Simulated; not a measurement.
The system is WAu.

```
CELL_PARAMETERS angstrom
0.00000 2.74798 2.74798
2.74798 0.00000 2.74798
2.74798 2.74798 0.00000
ATOMIC_POSITIONS crystal
W 0.00000 0.00000 0.00000
Au 0.75000 0.75000 0.75000
```

The cell was built by a generator and needn't be a form met in nature.

```yaml
Program: an electronic-structure code
Task: single point
Functional: PBE
Potentials_or_basis: all-electron LAPW, scalar-relativistic
Cutoff: 401 eV (chosen from the basis error)
Basis_error_allowed: 0.001 eV/atom
k_mesh: 8 × 8 × 8
Occupations: fermi-dirac, width 0.05 eV
Spin: no spin polarisation
```

On this cell: pressure 32.8 GPa; largest force zero by symmetry; band gap on the k mesh none (metal or under the smearing width).

The same run follows on a disturbed copy (atoms moved at random, drawn with an rms of 0.05 Å):

```
CELL_PARAMETERS angstrom
0.00000 2.74798 2.74798
2.74798 0.00000 2.74798
2.74798 2.74798 0.00000
ATOMIC_POSITIONS crystal
W 0.00387 0.99702 0.99291
Au 0.73836 0.75130 0.75806
```

Problem. What does the disturbed cell give?

Solution. The energy (extrapolated to zero smearing) moves by +20.6 meV/atom; pressure 33.2 GPa; largest force 1.333 eV/Å; band gap on the k mesh none (metal or under the smearing width).

Forces in eV/Å, atoms in the order of the input:
```
W    1.148 -0.114 -0.668
Au  -1.148  0.114  0.668
```

Stress tensor (GPa, compression positive):
```
32.94 -3.74 -0.45
-3.74 33.32  6.45
-0.45  6.45 33.19
```

Caveats: the pressure on the cell as given is tens of GPa (some runs).

The runs don't all hold the same shells in valence.

Time and hardware: of two timed runs behind this (PBE single point; inputs of 2 atoms), the shorter needed 34 s of wall time and the longer 4.8 min, on one thread of Intel Xeon 6975P-C (Granite Rapids). Launch command: `dft run input.yaml --threads 1 --pin off --max-ram 3072MiB --backend cpu --events-out ev --progress --plain --runs-dir out`. The hosts were shared, so the times are rough. The program was a development build.
